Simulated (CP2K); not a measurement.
# CH6B2S (SMILES BSBC): IPEA1-xTB

What is the energy change on altering one bond length of CH6B2S at IPEA1-xTB? 

Program for the calculation: CP2K 2026.2.

3 further runs of the same task are left out: 3 set aside as unsound or not needed.

**1. The structure to begin with**

CH6B2S has 10 atoms, charge 0, and is taken as a singlet. SMILES: `BSBC`. Geometry: relaxed at GFN2-xTB. This is one conformer, not always the lowest.

Bond lengths: B1–S2 1.769 Å, S2–B3 1.798 Å, B3–C4 1.568 Å, B1–H5 1.167 Å, B1–H6 1.167 Å, B3–H7 1.171 Å, C4–H8 1.091 Å, C4–H9 1.087 Å, C4–H10 1.090 Å. Some angles: B1–S2–B3 105.3°, S2–B3–C4 119.9°, S2–B1–H5 120.6°, S2–B1–H6 117.3°, S2–B3–H7 118.8°, C4–B3–H7 121.3°, B3–C4–H8 110.2°, B3–C4–H9 113.9°, B3–C4–H10 111.2°, H5–B1–H6 122.1°.

**2. Energy and forces at IPEA1-xTB**

run.inp reads:

```
&force_eval
  method QS
  &dft
    &qs
      method XTB
      eps_default 1.0E-10
      &xtb
        gfn_type TBLITE
        &tblite
          method IPEA1
        &end tblite
        check_atomic_charges F
      &end xtb
    &end qs
    # no periodic images
    &poisson
      periodic NONE
      poisson_solver ANALYTIC
    &end poisson
    # SCF settings
    &scf
      scf_guess ATOMIC
      eps_scf 1.0E-07
      max_scf 150
      added_mos 4
      &diagonalization
        algorithm STANDARD
      &end diagonalization
      &mixing
        method DIRECT_P_MIXING
        alpha 0.4
      &end mixing
      &smear ON
        method FERMI_DIRAC
        electronic_temperature [K] 300
      &end smear
    &end scf
    &print
      &moments
        periodic F
        reference COM
        max_moment 1
      &end moments
      &mo ON
        energies T
        occupation_numbers T
        ndigits 6
        &each
          qs_scf 0
        &end each
        add_last NUMERIC
      &end mo
      &hirshfeld OFF
      &end hirshfeld
    &end print
  &end dft
  &subsys
    # vacuum box
    &cell
      abc 19.8 20.4 20.3
      periodic NONE
    &end cell
    &coord
      UNIT bohr
      B     -2.4021821     2.8717034    -2.6724696
      S     -0.9411214     2.3433738     0.2867470
      B      0.4026439    -0.7707626     0.0807102
      C      1.8581488    -1.9099840     2.3971743
      H     -2.3392920     1.3271358    -4.2458933
      H     -3.4148863     4.8073499    -2.9697991
      H      0.1549386    -1.9164280    -1.7952209
      H      0.8762471    -3.5798972     3.1021555
      H      2.0744846    -0.6056761     3.9684816
      H      3.7310186    -2.5667961     1.8480955
    &end coord
    &topology
      &center_coordinates
      &end center_coordinates
    &end topology
  &end subsys
  # extra output
  &print
    &forces ON
    &end forces
  &end print
&end force_eval

&global
  project_name run
  run_type ENERGY_FORCE
  print_level MEDIUM
&end global
```

Launch:

```bash
$ OMP_NUM_THREADS=1 cp2k.psmp run.inp > run.out
```

The program printed (excerpt; [...] marks lines left out):

```text
CP2K| version string:                                       CP2K version 2026.2
[...]
 GLOBAL| Method name                                                        CP2K
[...]
 GLOBAL| Run type                                                   ENERGY_FORCE
[...]
                             - Atoms:                                         10
[...]
                             - Spherical basis functions:                     36
[...]
 Number of electrons:                                                         22
[...]
  *** SCF run converged in    14 steps ***
[...]
  Fermi energy:                                                -0.33963983727735
[...]
 TB_DIPOLE| Moment [Debye]          0.71553235      -0.87322381       0.87977610
 TB_DIPOLE| Derivative [a.u.]       0.00000000       0.00000000       0.00000000
[...]
 ENERGY| Total FORCE_EVAL ( QS ) energy [hartree]            -12.749867256549399
 FORCES| Atomic forces [hartree/bohr]
 FORCES|   Atom     x               y               z               |f|
 FORCES|      1 -1.58189819E-04  4.89084436E-03  5.15410452E-03   7.10705115E-03
 FORCES|      2  1.55162270E-03 -1.49444849E-03  2.10962208E-03   3.01519727E-03
 FORCES|      3  1.87228281E-03  1.28394991E-03  6.64841296E-03   7.02533737E-03
 FORCES|      4 -3.67932606E-03  8.04108347E-03 -2.62176890E-03   9.22334732E-03
 FORCES|      5  5.81325694E-04 -9.68889103E-03 -9.41191024E-03   1.35202294E-02
 FORCES|      6 -5.04158774E-03  1.04298757E-02 -6.43145932E-04   1.16023080E-02
 FORCES|      7 -1.85448679E-03 -6.16045661E-03 -1.13050178E-02   1.30074507E-02
 FORCES|      8 -2.28428000E-03 -6.51050654E-03  3.17981011E-03   7.59709305E-03
 FORCES|      9  2.17800523E-03  2.64540149E-03  7.34835227E-03   8.10802916E-03
 FORCES|     10  6.83463398E-03 -3.43685228E-03 -4.58459083E-04   7.66383455E-03
 FORCES| Sum     3.03576608E-17 -8.19656842E-17  1.78513888E-16
 FORCES| Total atomic force                                       1.98764104E-16
[...]
```

Wall time 0.28 s (1 thread of Arm Neoverse V1, shared host).

**3. The distorted shape at the same level**

job.inp reads:

```
&FORCE_EVAL
  METHOD QUICKSTEP
  &DFT
    ! Quickstep
    &QS
      METHOD XTB
      EPS_DEFAULT 1.0E-10
      &XTB
        GFN_TYPE TBLITE
        &TBLITE
          METHOD IPEA1
        &END TBLITE
        CHECK_ATOMIC_CHARGES F
      &END XTB
    &END QS
    ! no periodic images
    &POISSON
      PERIODIC NONE
      POISSON_SOLVER ANALYTIC
    &END POISSON
    &SCF
      SCF_GUESS ATOMIC
      EPS_SCF 1.0E-07
      MAX_SCF 150
      ADDED_MOS 4
      &DIAGONALIZATION
        ALGORITHM STANDARD
      &END DIAGONALIZATION
      &MIXING
        METHOD DIRECT_P_MIXING
        ALPHA 0.4
      &END MIXING
      &SMEAR ON
        METHOD FERMI_DIRAC
        ELECTRONIC_TEMPERATURE [K] 300
      &END SMEAR
    &END SCF
    &PRINT
      &MOMENTS
        PERIODIC F
        REFERENCE COM
        MAX_MOMENT 1
      &END MOMENTS
      &MO ON
        ENERGIES T
        OCCUPATION_NUMBERS T
        NDIGITS 6
        &EACH
          QS_SCF 0
        &END EACH
        ADD_LAST NUMERIC
      &END MO
      &HIRSHFELD OFF
      &END HIRSHFELD
    &END PRINT
  &END DFT
  &SUBSYS
    ! box in angstrom
    &CELL
      ABC 20.5 22.1 20.2
      PERIODIC NONE
    &END CELL
    &COORD
      UNIT bohr
      B     -3.7459285     5.9857944    -2.4664365
      S     -2.2848679     5.4574648     0.4927801
      B      0.4026439    -0.7707626     0.0807102
      C      1.8581488    -1.9099840     2.3971743
      H     -3.6830384     4.4412268    -4.0398603
      H     -4.7586327     7.9214409    -2.7637660
      H      0.1549386    -1.9164280    -1.7952209
      H      0.8762471    -3.5798972     3.1021555
      H      2.0744846    -0.6056761     3.9684816
      H      3.7310186    -2.5667961     1.8480955
    &END COORD
    &TOPOLOGY
      &CENTER_COORDINATES
      &END CENTER_COORDINATES
    &END TOPOLOGY
  &END SUBSYS
  ! extra output
  &PRINT
    &FORCES ON
    &END FORCES
  &END PRINT
&END FORCE_EVAL

&GLOBAL
  PROJECT job
  RUN_TYPE ENERGY_FORCE
  PRINT_LEVEL MEDIUM
&END GLOBAL
```

Launch:

```bash
$ OMP_NUM_THREADS=1 cp2k.psmp -i job.inp -o job.out
```

The program printed (excerpt; [...] marks lines left out):

```text
CP2K| version string:                                       CP2K version 2026.2
[...]
 GLOBAL| Method name                                                        CP2K
[...]
 GLOBAL| Run type                                                   ENERGY_FORCE
[...]
                             - Atoms:                                         10
[...]
                             - Spherical basis functions:                     36
[...]
 Number of electrons:                                                         22
[...]
  *** SCF run converged in    28 steps ***
[...]
  Fermi energy:                                                -0.39324833503563
[...]
 TB_DIPOLE| Moment [Debye]          3.11674379      -5.25870893       1.83182352
 TB_DIPOLE| Derivative [a.u.]       0.00000000       0.00000000       0.00000000
[...]
 ENERGY| Total FORCE_EVAL ( QS ) energy [hartree]            -12.538643176729327
 FORCES| Atomic forces [hartree/bohr]
 FORCES|   Atom     x               y               z               |f|
 FORCES|      1  1.87374635E-02 -8.97615514E-03  3.54854544E-02   4.11203280E-02
 FORCES|      2 -1.74810566E-03 -1.76097347E-02 -2.38305468E-02   2.96825469E-02
 FORCES|      3  1.15918756E-02 -7.39480122E-03  2.16790831E-02   2.56717220E-02
 FORCES|      4 -1.80201633E-02  2.86224019E-02 -1.32325902E-02   3.63189980E-02
 FORCES|      5 -1.57826650E-04 -8.83780663E-03 -1.02476609E-02   1.35331552E-02
 FORCES|      6 -7.12541198E-03  1.32038643E-02 -2.56688500E-03   1.52217748E-02
 FORCES|      7 -7.28876623E-03  6.09749219E-03 -1.09524589E-02   1.45004096E-02
 FORCES|      8 -7.96568201E-03 -5.35684649E-03  7.68141835E-04   9.63005379E-03
 FORCES|      9  4.00450435E-03  2.53690617E-04  9.30668178E-03   1.01348281E-02
 FORCES|     10  7.97211244E-03 -2.10487709E-06 -6.40921935E-03   1.02290114E-02
 FORCES| Sum     1.47451495E-16  1.45067945E-16  1.81278603E-16
 FORCES| Total atomic force                                       2.75042877E-16
[...]
```

Wall time 0.3 s (1 thread of Arm Neoverse V1, shared host).

**4. Results**

At IPEA1-xTB:

| quantity | value |
| --- | --- |
| first shape: total energy | -12.74987 Eh |
| first shape: dipole moment (from atomic charges alone) | 1.43 D |
| first shape: HOMO energy | -13.17 eV |
| first shape: LUMO energy | -8.35 eV |
| first shape: HOMO–LUMO gap | 4.83 eV |
| first shape: largest force on an atom | 0.695 eV/Å |
| distorted shape: total energy | -12.53864 Eh |
| distorted shape: dipole moment (from atomic charges alone) | 6.38 D |
| distorted shape: HOMO energy | -11.06 eV |
| distorted shape: LUMO energy | -10.34 eV |
| distorted shape: HOMO–LUMO gap | 0.71 eV |
| distorted shape: largest force on an atom | 2.114 eV/Å |
| energy change with the S2–B3 bond stretched from 1.798 to 3.596 Å | 5.748 eV |

**Reading.** One bond (distorted shape) is far stretched, which a spin-restricted single reference describes badly. With the S2–B3 bond stretched from 1.798 to 3.596 Å the energy rises by 5.75 eV (555 kJ/mol). The first shape isn't relaxed at this level, so the change isn't measured from a minimum. A restricted reference can't describe the breaking bond well at this length. The largest force (first shape) is 0.70 eV/Å: the shape isn't a stationary point for this species at this level. The dipole (first shape) comes from point charges on the atoms alone, without atomic dipoles, so it is partial. The dipole (distorted shape) comes from point charges on the atoms alone, without atomic dipoles, so it is partial.
